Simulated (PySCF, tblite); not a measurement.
# C₃H₆O₄Si: deprotonation, NMR shifts, electronic excitations, part 2 of 4

tblite 0.8.0 and PySCF 2.14.0. Atoms count from 0. The steps go on from the part before.

## 8. Optimising the geometry at PBE0-D3(BJ)/ma-def2-SVP

This step treats C3H5O4Si−, `[CH2-]OC(=O)C(=O)O[SiH3]`.

What the job is given:

```
{"job": {"xc": "PBE0", "basis": "ma-def2-SVP", "d3": "d3bj", "grid": 1, "kind": "geom"}, "charge": -1, "multiplicity": 1}
C     -2.951098    -0.533001    -0.423761
O     -1.618991    -0.491883    -0.638723
C     -0.784171    -0.022268     0.298080
O     -1.152427     0.329997     1.437326
C      0.571398    -0.000590    -0.195127
O      0.973162    -0.296918    -1.326274
O      1.506573     0.378692     0.723466
Si     3.038261     0.403284     0.180744
H     -3.448833    -1.253326    -1.055172
H     -3.284393    -0.413990     0.596662
H      3.264275     1.379589    -0.885805
H      3.540084    -0.907299    -0.234599
H      3.714961     0.828724     1.408737
```

What it wrote:

```text
step   0  E = -706.77471986  max force = 0.044244
step   1  E = -706.77947643  max force = 0.003364
step   2  E = -706.77965548  max force = 0.003564
step   3  E = -706.78013179  max force = 0.003043
step   4  E = -706.78017336  max force = 0.001793
step   5  E = -706.78022511  max force = 0.001038
step   6  E = -706.78021960  max force = 0.001245
step   7  E = -706.78023419  max force = 0.000429
optimisation converged
```

Wall time 2.5 min (1 thread of Arm Neoverse N1, shared host); peak memory 0.74 GiB.

Relaxation path:

```
step  energy from step 0 (eV)  largest force component (eV/Å)
   0                   0.0000                          2.2751
   1                  -0.1294                          0.1730
   2                  -0.1343                          0.1833
   3                  -0.1473                          0.1565
   4                  -0.1484                          0.0922
   5                  -0.1498                          0.0534
   6                  -0.1497                          0.0640
   7                  -0.1501                          0.0221
```

Close pairs (by a distance rule), those that changed most:

```
   bond  before (Å)  after (Å)  change (Å)
 O6–Si7       1.625      1.696      +0.071
Si7–H12       1.465      1.498      +0.033
Si7–H11       1.464      1.492      +0.028
Si7–H10       1.463      1.491      +0.028
  C2–C4       1.443      1.464      +0.022
  O1–C2       1.340      1.326      -0.014
  C0–H9       1.080      1.093      +0.013
  C0–H8       1.079      1.092      +0.012
```

The end geometry stands in the next job.

```
                         at the end point                value
  point group (found at 0.08 Å tolerance)                   C1
rotational constants (GHz, main isotopes)  5.286, 0.913, 0.786
```

## 9. Single point (C₃H₅O₄Si−, [CH2-]OC(=O)C(=O)O[SiH3], multiplicity 1): M06-2X/ma-def2-SVP

Geometry: PBE0-D3(BJ)/ma-def2-SVP.

What the job is given:

```
{"job": {"kind": "sp", "xc": "M06-2X", "basis": "ma-def2-SVP", "grid": 3}, "charge": -1, "multiplicity": 1}
C     -2.951684    -0.619218    -0.393219
O     -1.619426    -0.554828    -0.596148
C     -0.816409    -0.046140     0.328470
O     -1.214603     0.352026     1.429994
C      0.564348    -0.026254    -0.158587
O      0.999756    -0.394406    -1.250535
O      1.454759     0.468500     0.744041
Si     3.038310     0.478859     0.137423
H     -3.435366    -1.305666    -1.090818
H     -3.285719    -0.511304     0.641488
H      3.232128     1.359133    -1.050887
H      3.595843    -0.881057    -0.118390
H      3.808111     1.078673     1.273969
```

What it wrote:

```text
coarse grid: 55032 points
cycle   1  E = -706.8865178819  dE =  1.499e+00  |g| = 1.131e+00  |ddm| = 5.304e+00
cycle   2  E = -706.5654171718  dE =  3.211e-01  |g| = 1.752e+00  |ddm| = 7.271e+00
cycle   3  E = -707.1354887490  dE = -5.701e-01  |g| = 2.710e-01  |ddm| = 5.113e+00
cycle   4  E = -707.1482427906  dE = -1.275e-02  |g| = 1.352e-01  |ddm| = 5.480e-01
cycle   5  E = -707.1521152839  dE = -3.872e-03  |g| = 4.754e-02  |ddm| = 3.147e-01
cycle   6  E = -707.1526671242  dE = -5.518e-04  |g| = 1.675e-02  |ddm| = 1.121e-01
cycle   7  E = -707.1527441492  dE = -7.702e-05  |g| = 4.553e-03  |ddm| = 4.636e-02
cycle   8  E = -707.1527500589  dE = -5.910e-06  |g| = 2.061e-03  |ddm| = 1.637e-02
final grid: 166904 points
cycle   9  E = -707.1525353276  dE = -2.609e-06  |g| = 3.518e-03  |ddm| = 3.042e-02
cycle  10  E = -707.1525252033  dE =  1.012e-05  |g| = 7.437e-03  |ddm| = 1.691e-02
cycle  11  E = -707.1525385283  dE = -1.333e-05  |g| = 4.350e-04  |ddm| = 1.151e-02
cycle  12  E = -707.1525385567  dE = -2.831e-08  |g| = 2.923e-04  |ddm| = 1.010e-03
cycle  13  E = -707.1525385799  dE = -2.323e-08  |g| = 8.578e-05  |ddm| = 9.041e-04
cycle  14  E = -707.1525385815  dE = -1.622e-09  |g| = 3.974e-05  |ddm| = 2.124e-04
converged SCF energy = -707.1525385815
```

It took 41 s on 1 thread of Arm Neoverse N1, shared host; peak memory 0.65 GiB.

## 10. Single point (C3H5O4Si radical): M06-2X/ma-def2-SVP

Geometry: PBE0-D3(BJ)/ma-def2-SVP, that of another charge or spin state.

The job, as its differences from that of step 9:

```diff
@@ -1,2 +1,2 @@
-{"job": {"kind": "sp", "xc": "M06-2X", "basis": "ma-def2-SVP", "grid": 3}, "charge": -1, "multiplicity": 1}
+{"job": {"kind": "sp", "xc": "M06-2X", "basis": "ma-def2-SVP", "grid": 3}, "charge": 0, "multiplicity": 2}
 C     -2.951684    -0.619218    -0.393219
```

What it wrote:

```text
final grid: 166904 points
cycle   1  E = -707.0762516872  dE = -2.740e-02  |g| = 1.995e-01  |ddm| = 1.119e+00
cycle   2  E = -707.0822488924  dE = -5.997e-03  |g| = 1.705e-01  |ddm| = 6.565e-01
cycle   3  E = -707.0977211477  dE = -1.547e-02  |g| = 4.408e-02  |ddm| = 3.183e-01
cycle   4  E = -707.0985831909  dE = -8.620e-04  |g| = 1.413e-02  |ddm| = 6.691e-02
cycle   5  E = -707.0988817336  dE = -2.985e-04  |g| = 1.052e-02  |ddm| = 4.453e-02
cycle   6  E = -707.0990353089  dE = -1.536e-04  |g| = 2.509e-03  |ddm| = 4.666e-02
cycle   7  E = -707.0990429893  dE = -7.680e-06  |g| = 1.537e-03  |ddm| = 9.115e-03
cycle   8  E = -707.0990452451  dE = -2.256e-06  |g| = 6.913e-04  |ddm| = 3.899e-03
cycle   9  E = -707.0990459198  dE = -6.746e-07  |g| = 4.962e-04  |ddm| = 1.668e-03
cycle  10  E = -707.0990463892  dE = -4.694e-07  |g| = 2.268e-04  |ddm| = 1.507e-03
cycle  11  E = -707.0990465925  dE = -2.033e-07  |g| = 1.093e-04  |ddm| = 1.157e-03
cycle  12  E = -707.0990466336  dE = -4.110e-08  |g| = 5.267e-05  |ddm| = 6.109e-04
cycle  13  E = -707.0990466378  dE = -4.212e-09  |g| = 2.238e-05  |ddm| = 2.135e-04
converged SCF energy = -707.0990466378
```

Wall time 77 s (1 thread of Arm Neoverse N1, shared host); peak memory 0.64 GiB.

## 11. Single point (C₃H₆O₄Si): M06-2X/ma-def2-SVP in dimethylsulfoxide

Geometry: PBE0-D3(BJ)/ma-def2-SVP.

What the job is given:

```
{"job": {"kind": "sp", "xc": "M06-2X", "basis": "ma-def2-SVP", "grid": 3, "solvent": "dimethylsulfoxide"}, "charge": 0, "multiplicity": 1}
C     -3.056156    -0.418776    -0.258463
O     -1.687666    -0.418872    -0.637691
C     -0.831246     0.002709     0.274979
O     -1.114623     0.376430     1.379161
C      0.607134    -0.050523    -0.270649
O      0.889191    -0.451747    -1.367992
O      1.477025     0.394866     0.614160
Si     3.158116     0.439915     0.225057
H     -3.385844     0.599821    -0.006991
H     -3.610528    -0.798456    -1.123241
H     -3.214068    -1.067828     0.615182
H      3.357999     1.301246    -0.968464
H      3.639492    -0.947064    -0.001621
H      3.762907     1.038138     1.440593
```

What it wrote:

```text
final grid: 176712 points
cycle   1  E = -707.7925554982  dE = -1.143e-03  |g| = 3.582e-02  |ddm| = 8.556e-01
cycle   2  E = -707.7923769869  dE =  1.785e-04  |g| = 4.913e-02  |ddm| = 1.174e-01
cycle   3  E = -707.7928209834  dE = -4.440e-04  |g| = 4.621e-03  |ddm| = 6.361e-02
cycle   4  E = -707.7928255265  dE = -4.543e-06  |g| = 2.493e-03  |ddm| = 1.392e-02
cycle   5  E = -707.7928270344  dE = -1.508e-06  |g| = 6.140e-04  |ddm| = 4.223e-03
cycle   6  E = -707.7928271384  dE = -1.040e-07  |g| = 1.310e-04  |ddm| = 1.446e-03
cycle   7  E = -707.7928271449  dE = -6.480e-09  |g| = 7.453e-05  |ddm| = 7.596e-04
converged SCF energy = -707.7928271449
```

Wall time 30 s (1 thread of Arm Neoverse N1, shared host); peak memory 0.73 GiB.

## 12. Single point (C3H5O4Si−, [CH2-]OC(=O)C(=O)O[SiH3], multiplicity 1): M06-2X/ma-def2-SVP in dimethylsulfoxide

Geometry: PBE0-D3(BJ)/ma-def2-SVP.

What the job is given:

```
{"job": {"kind": "sp", "xc": "M06-2X", "basis": "ma-def2-SVP", "grid": 3, "solvent": "dimethylsulfoxide"}, "charge": -1, "multiplicity": 1}
C     -2.951684    -0.619218    -0.393219
O     -1.619426    -0.554828    -0.596148
C     -0.816409    -0.046140     0.328470
O     -1.214603     0.352026     1.429994
C      0.564348    -0.026254    -0.158587
O      0.999756    -0.394406    -1.250535
O      1.454759     0.468500     0.744041
Si     3.038310     0.478859     0.137423
H     -3.435366    -1.305666    -1.090818
H     -3.285719    -0.511304     0.641488
H      3.232128     1.359133    -1.050887
H      3.595843    -0.881057    -0.118390
H      3.808111     1.078673     1.273969
```

What it wrote:

```text
final grid: 166904 points
cycle   1  E = -707.2405769788  dE = -3.198e-03  |g| = 3.411e-02  |ddm| = 1.611e+00
cycle   2  E = -707.2406980409  dE = -1.211e-04  |g| = 3.596e-02  |ddm| = 1.652e-01
cycle   3  E = -707.2409624993  dE = -2.645e-04  |g| = 7.341e-03  |ddm| = 6.795e-02
cycle   4  E = -707.2409784624  dE = -1.596e-05  |g| = 2.730e-03  |ddm| = 2.759e-02
cycle   5  E = -707.2409818800  dE = -3.418e-06  |g| = 9.776e-04  |ddm| = 1.464e-02
cycle   6  E = -707.2409822172  dE = -3.373e-07  |g| = 5.253e-04  |ddm| = 3.449e-03
cycle   7  E = -707.2409823257  dE = -1.085e-07  |g| = 1.497e-04  |ddm| = 2.318e-03
cycle   8  E = -707.2409823574  dE = -3.167e-08  |g| = 1.846e-04  |ddm| = 1.506e-03
cycle   9  E = -707.2409823714  dE = -1.406e-08  |g| = 5.780e-05  |ddm| = 7.979e-04
cycle  10  E = -707.2409823731  dE = -1.625e-09  |g| = 2.901e-05  |ddm| = 2.643e-04
converged SCF energy = -707.2409823731
```

It took 36 s on 1 thread of Arm Neoverse N1, shared host; peak memory 0.7 GiB.

## 13. Relaxing the molecule with GFN2-xTB

This step treats C3H5O4Si−, `COC(=O)C(=O)O[SiH2-]`.

What the job is given:

```
{"job": {"kind": "relax", "xc": "GFN2-xTB", "basis": "xTB"}, "charge": -1, "multiplicity": 1}
C     -3.039900    -0.424900    -0.263700
O     -1.698400    -0.410200    -0.660700
C     -0.813800    -0.004900     0.278200
O     -1.117100     0.391100     1.358600
C      0.603900    -0.054400    -0.259300
O      0.878200    -0.453500    -1.376800
O      1.477400     0.400700     0.603200
Si     3.169600     0.448900     0.230100
H     -3.376800     0.593000    -0.008200
H     -3.619900    -0.801100    -1.117900
H     -3.221000    -1.071800     0.608300
H      3.631000    -0.953800    -0.001700
H      3.751700     1.040500     1.457200
```

What it wrote:

```text
step      E/eV     max force
  0    -739.49251    3.627
  1    -739.58297    2.961
  2    -739.68237    0.750
  3    -739.70723    0.398
  4    -739.71756    0.344
  5    -739.72756    0.358
  6    -739.73454    0.298
  7    -739.74194    0.255
  8    -739.74937    0.210
  9    -739.75500    0.225
 10    -739.75967    0.208
 11    -739.76371    0.232
 12    -739.76676    0.217
 13    -739.76966    0.158
 14    -739.77281    0.161
 15    -739.77648    0.208
 16    -739.78075    0.254
 17    -739.78418    0.205
 18    -739.78629    0.121
 19    -739.78761    0.094
 20    -739.78859    0.112
 21    -739.78978    0.122
 22    -739.79105    0.101
 23    -739.79234    0.085
 24    -739.79368    0.090
 25    -739.79531    0.123
 26    -739.79709    0.109
 27    -739.79830    0.072
 28    -739.79904    0.065
 29    -739.79971    0.072
 30    -739.80059    0.104
 31    -739.80217    0.132
 32    -739.80462    0.149
 33    -739.80780    0.166
 34    -739.81138    0.178
 35    -739.81445    0.127
 36    -739.81616    0.100
 37    -739.81463    0.323
 38    -739.81761    0.067
 39    -739.81810    0.060
 40    -739.81884    0.051
 41    -739.81895    0.041
 42    -739.81920    0.051
 43    -739.81942    0.055
 44    -739.81969    0.064
 45    -739.82003    0.054
 46    -739.82042    0.053
 47    -739.82084    0.057
 48    -739.82123    0.051
 49    -739.82155    0.044
 50    -739.82186    0.047
 51    -739.82221    0.056
 52    -739.82270    0.062
 53    -739.82327    0.065
 54    -739.82377    0.048
 55    -739.82410    0.040
 56    -739.82434    0.048
 57    -739.82462    0.050
 58    -739.82496    0.050
 59    -739.82526    0.040
 60    -739.82544    0.032
 61    -739.82555    0.029
 62    -739.82564    0.026
 63    -739.82571    0.024
 64    -739.82578    0.018
 65    -739.82583    0.015
 66    -739.82588    0.016
 67    -739.82592    0.014
 68    -739.82594    0.018
 69    -739.82597    0.018
 70    -739.82600    0.015
 71    -739.82603    0.013
 72    -739.82605    0.012
 73    -739.82606    0.008
```

Along the way: (not every step is listed)

```
step  energy from step 0 (eV)  largest force (eV/Å)
   0                   0.0000                3.6274
   1                  -0.0905                2.9605
   2                  -0.1899                0.7495
   3                  -0.2147                0.3984
   4                  -0.2251                0.3438
   5                  -0.2351                0.3582
   6                  -0.2420                0.2983
   7                  -0.2494                0.2545
   8                  -0.2569                0.2100
  14                  -0.2803                0.1611
  20                  -0.2961                0.1119
  26                  -0.3046                0.1091
  32                  -0.3121                0.1486
  38                  -0.3251                0.0672
  44                  -0.3272                0.0642
  50                  -0.3293                0.0470
  56                  -0.3318                0.0482
  62                  -0.3331                0.0257
  68                  -0.3334                0.0177
  69                  -0.3335                0.0184
  70                  -0.3335                0.0153
  71                  -0.3335                0.0132
  72                  -0.3335                0.0122
  73                  -0.3335                0.0083
```

Distances of close pairs at the start and the end, largest changes first:

```
   bond  before (Å)  after (Å)  change (Å)
 O6–Si7       1.734      1.642      -0.091
  C2–C4       1.517      1.457      -0.060
  C2–O3       1.190      1.231      +0.041
  O1–C2       1.352      1.387      +0.035
Si7–H11       1.495      1.465      -0.030
  C4–O5       1.218      1.242      +0.024
  C4–O6       1.309      1.319      +0.009
Si7–H12       1.481      1.472      -0.009
```

The next job starts from the end point, and lists it.

## 14. Vibrational analysis with GFN2-xTB

What the job is given:

```
{"job": {"kind": "ir", "xc": "GFN2-xTB", "basis": "xTB"}, "charge": -1, "multiplicity": 1}
C     -3.021115    -0.452378    -0.208432
O     -1.684891    -0.593569    -0.613980
C     -0.764783     0.080121     0.175316
O     -1.134840     0.741665     1.145408
C      0.603273    -0.131921    -0.278050
O      0.919109    -0.732671    -1.317747
O      1.490642     0.395537     0.542202
Si     3.104140     0.623156     0.337640
H     -3.249137     0.595701     0.011829
H     -3.639312    -0.813227    -1.030595
H     -3.220571    -1.040350     0.695492
H      3.715185    -0.508674    -0.363090
H      3.507256     0.536195     1.751034
```

What it wrote:

```text
mode    cm-1     km/mol
  1      22.4      0.21
  2      57.0      5.02
  3      77.0      3.23
  4     113.8      0.28
  5     152.7      1.31
  6     179.1      0.35
  7     215.8      4.89
  8     299.8      7.79
  9     346.9      8.31
 10     467.3     42.83
 11     510.6     29.51
 12     566.1    240.29
 13     616.0    180.49
 14     648.3      6.52
 15     701.6     19.18
 16     767.5     59.54
 17     821.0    391.93
 18     860.4    136.64
 19    1050.4     56.68
 20    1106.0    550.10
 21    1135.6      3.27
 22    1147.4    314.22
 23    1165.3    329.68
 24    1385.6      3.88
 25    1456.2      2.51
 26    1489.2      5.97
 27    1591.9    673.91
 28    1653.3    783.87
 29    2134.1    691.39
 30    2204.9    384.16
 31    2906.2     66.33
 32    2941.5     48.76
 33    2995.8     60.25
ZPE 202.090  H(298)-E 230.821  G(298)-E 109.547 kJ/mol  S 406.75 J/(mol K)
```

Which atoms move in the most intense modes:

```
cm⁻¹  km/mol                               atoms
 821   391.9                  H12 47 %, H11 36 %
1106   550.1           C2 39 %, O1 27 %, O6 13 %
1147   314.2  C4 28 %, H9 15 %, C0 13 %, H8 11 %
1165   329.7           C4 32 %, H9 18 %, C2 11 %
1592   673.9  C4 47 %, O5 25 %, C2 16 %, O3 10 %
1653   783.9           C2 50 %, O3 23 %, C4 19 %
2134   691.4                            H12 92 %
2205   384.2                            H11 93 %
```

## 15. Relaxing the molecule at PBE0-D3(BJ)/ma-def2-SVP

This step treats C3H5O4Si−, `COC(=O)C(=O)O[SiH2-]`.

The job, as its differences from that of step 14:

```diff
@@ -1,2 +1,2 @@
-{"job": {"kind": "ir", "xc": "GFN2-xTB", "basis": "xTB"}, "charge": -1, "multiplicity": 1}
+{"job": {"xc": "PBE0", "basis": "ma-def2-SVP", "d3": "d3bj", "grid": 1, "kind": "geom"}, "charge": -1, "multiplicity": 1}
 C     -3.021115    -0.452378    -0.208432
```

What it wrote:

```text
step   0  E = -706.80111355  max force = 0.066787
step   1  E = -706.82264513  max force = 0.025404
step   2  E = -706.82288090  max force = 0.013140
step   3  E = -706.82437213  max force = 0.010875
step   4  E = -706.82429603  max force = 0.007263
step   5  E = -706.82482987  max force = 0.004165
step   6  E = -706.82496191  max force = 0.004730
step   7  E = -706.82508984  max force = 0.002669
step   8  E = -706.82517519  max force = 0.000992
step   9  E = -706.82519034  max force = 0.000785
step  10  E = -706.82519928  max force = 0.000779
step  11  E = -706.82520821  max force = 0.000576
step  12  E = -706.82521475  max force = 0.000537
step  13  E = -706.82521633  max force = 0.000668
step  14  E = -706.82521489  max force = 0.000731
step  15  E = -706.82521737  max force = 0.000518
step  16  E = -706.82522586  max force = 0.000684
step  17  E = -706.82523024  max force = 0.000601
step  18  E = -706.82523597  max force = 0.000632
step  19  E = -706.82524135  max force = 0.000484
step  20  E = -706.82524841  max force = 0.000524
step  21  E = -706.82525624  max force = 0.000601
step  22  E = -706.82526610  max force = 0.000398
optimisation converged
```

Wall time 6.9 min (1 thread of Arm Neoverse N1, shared host); peak memory 0.75 GiB.

Step by step: (the energy doesn't fall at every step)

```
step  energy from step 0 (eV)  largest force component (eV/Å)
   0                   0.0000                          3.4343
   1                  -0.5859                          1.3063
   2                  -0.5923                          0.6757
   3                  -0.6329                          0.5592
   4                  -0.6308                          0.3735
   5                  -0.6454                          0.2142
   6                  -0.6489                          0.2432
   7                  -0.6524                          0.1372
   8                  -0.6548                          0.0510
   9                  -0.6552                          0.0404
  10                  -0.6554                          0.0401
  11                  -0.6556                          0.0296
  12                  -0.6558                          0.0276
  13                  -0.6559                          0.0343
  14                  -0.6558                          0.0376
  15                  -0.6559                          0.0266
  16                  -0.6561                          0.0352
  17                  -0.6562                          0.0309
  18                  -0.6564                          0.0325
  19                  -0.6566                          0.0249
  20                  -0.6567                          0.0269
  21                  -0.6570                          0.0309
  22                  -0.6572                          0.0205
```

Close pairs (by a distance rule), those that changed most:

```
   bond  before (Å)  after (Å)  change (Å)
 O6–Si7       1.642      1.855      +0.212
  C2–C4       1.457      1.543      +0.086
Si7–H11       1.465      1.542      +0.077
Si7–H12       1.472      1.543      +0.070
  O1–C2       1.387      1.342      -0.045
  C4–O6       1.319      1.280      -0.038
  C2–O3       1.231      1.205      -0.026
  C4–O5       1.242      1.218      -0.024
```

The next job starts from the end point, and lists it.

```
                         at the end point                value
  point group (found at 0.08 Å tolerance)                   C1
rotational constants (GHz, main isotopes)  5.173, 0.836, 0.732
```

## 16. Single point (C₃H₅O₄Si−, COC(=O)C(=O)O[SiH2-], multiplicity 1): M06-2X/ma-def2-SVP

Geometry: PBE0-D3(BJ)/ma-def2-SVP.

What the job is given:

```
{"job": {"kind": "sp", "xc": "M06-2X", "basis": "ma-def2-SVP", "grid": 3}, "charge": -1, "multiplicity": 1}
C     -3.043070    -0.383669    -0.021638
O     -1.722446    -0.467911    -0.502664
C     -0.795962     0.176115     0.223632
O     -1.068380     0.790308     1.223831
C      0.607791     0.024419    -0.398183
O      0.722527    -0.335390    -1.555801
O      1.523651     0.324056     0.444771
Si     3.333781     0.479684     0.072190
H     -3.384547     0.662745     0.021425
H     -3.664872    -0.953914    -0.723586
H     -3.126598    -0.810947     0.990543
H      3.529931    -0.961250    -0.439736
H      3.703818     0.144450     1.531842
```

What it wrote:

```text
coarse grid: 55032 points
cycle   1  E = -706.9193224061  dE =  1.375e+00  |g| = 1.179e+00  |ddm| = 4.751e+00
cycle   2  E = -706.6233211569  dE =  2.960e-01  |g| = 1.798e+00  |ddm| = 4.977e+00
cycle   3  E = -707.1980531553  dE = -5.747e-01  |g| = 1.671e-01  |ddm| = 3.044e+00
cycle   4  E = -707.2018739190  dE = -3.821e-03  |g| = 1.027e-01  |ddm| = 2.976e-01
cycle   5  E = -707.2038003543  dE = -1.926e-03  |g| = 1.372e-02  |ddm| = 1.263e-01
cycle   6  E = -707.2038451172  dE = -4.476e-05  |g| = 7.506e-03  |ddm| = 3.613e-02
cycle   7  E = -707.2038564020  dE = -1.128e-05  |g| = 3.118e-03  |ddm| = 1.663e-02
cycle   8  E = -707.2038585162  dE = -2.114e-06  |g| = 1.301e-03  |ddm| = 8.956e-03
final grid: 166904 points
cycle   9  E = -707.2037602966  dE = -4.311e-06  |g| = 2.162e-03  |ddm| = 2.203e-02
cycle  10  E = -707.2037592042  dE =  1.092e-06  |g| = 3.403e-03  |ddm| = 9.448e-03
cycle  11  E = -707.2037614143  dE = -2.210e-06  |g| = 3.348e-04  |ddm| = 5.324e-03
cycle  12  E = -707.2037614402  dE = -2.583e-08  |g| = 1.183e-04  |ddm| = 1.270e-03
cycle  13  E = -707.2037614443  dE = -4.199e-09  |g| = 5.426e-05  |ddm| = 8.106e-04
converged SCF energy = -707.2037614443
```

Run time: 30 s. Hardware: 1 thread of Arm Neoverse N1, shared host; peak memory 0.66 GiB.

[end of part 2 of 4]
